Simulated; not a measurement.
# CH5FOSi, SMILES OC(F)[SiH3]: energies of removing a hydrogen

With the Python package of the program (0.2.0).

The cells in order, each with its output:

```python
import dft
```

```python
def total_energy(molecule, charge=0, unpaired=0):
    calc = (
        molecule.calculation()
        .basis(gaussian="6-31G")
        .functional("B3LYP", dispersion="d3bj")
    )
    if charge:
        calc = calc.charge(charge)
    if unpaired:
        calc = calc.spin("collinear", total=unpaired)
    return calc.run(threads=1).report["free_energy_ev"]
```

```python
def without(molecule, index):
    rest = dft.Crystal.molecule()
    for i, site in enumerate(molecule.cartesian_sites):
        if i != index:
            rest = rest.atom(site.symbol, site.position_ang)
    return rest

geometry_ang = [
    ("O", [0.1606, 1.3714, -1.0522]),
    ("C", [0.5283, 0.2095, -0.4332]),
    ("F", [0.5517, -0.6927, -1.462]),
    ("Si", [-0.4392, -0.4686, 0.9399]),
    ("H", [0.0963, 1.1719, -2.0259]),
    ("H", [1.5577, 0.3804, -0.0865]),
    ("H", [-1.8842, -0.7478, 0.5066]),
    ("H", [0.0899, -1.7417, 1.4509]),
    ("H", [-0.5727, 0.4713, 2.1453]),
]
geometry = dft.Crystal.molecule()
for symbol, xyz in geometry_ang:
    geometry = geometry.atom(symbol, xyz)
```

```python
whole = total_energy(geometry, 0)
hydrogen = total_energy(dft.Crystal.molecule().atom("H", (0, 0, 0)), 0, 1)
print(f"E(molecule) = {whole:.5f} eV, E(H) = {hydrogen:.5f} eV")
for index in [4, 5, 8]:
    radical = total_energy(without(geometry, index), 0, 1)
    print(f"H{index}: homolysis {23.060548 * (radical + hydrogen - whole):.1f} kcal/mol")
    anion = total_energy(without(geometry, index), -1)
    print(f"H{index}: loss of a proton {23.060548 * (anion - whole):.1f} kcal/mol")
```

    E(molecule) = -13756.30927 eV, E(H) = -13.61312 eV
    H4: homolysis 92.0 kcal/mol
    H4: loss of a proton 371.7 kcal/mol
    H5: homolysis 91.0 kcal/mol
    H5: loss of a proton 418.2 kcal/mol
    H8: homolysis 90.3 kcal/mol
    H8: loss of a proton 387.0 kcal/mol

Notes:
- The settings weren't tested for convergence.
- The geometry is a force-field or estimated start, not a minimum of this method, and the basis set is short of its limit. All parts are taken at fixed geometry, without zero-point energy.
- b3lyp holds the VWN-RPA fit, as in Gaussian; the form of ORCA and Turbomole is b3lyp5.
- Anions want diffuse functions, which this basis lacks.
- Timing: 9.8 s on 1 thread of Intel(R) Xeon(R) 6975P-C (Granite Rapids), on a shared host, peak memory 0.2 GiB.

(Lines on the test bed's own set-up are left out of the output.)
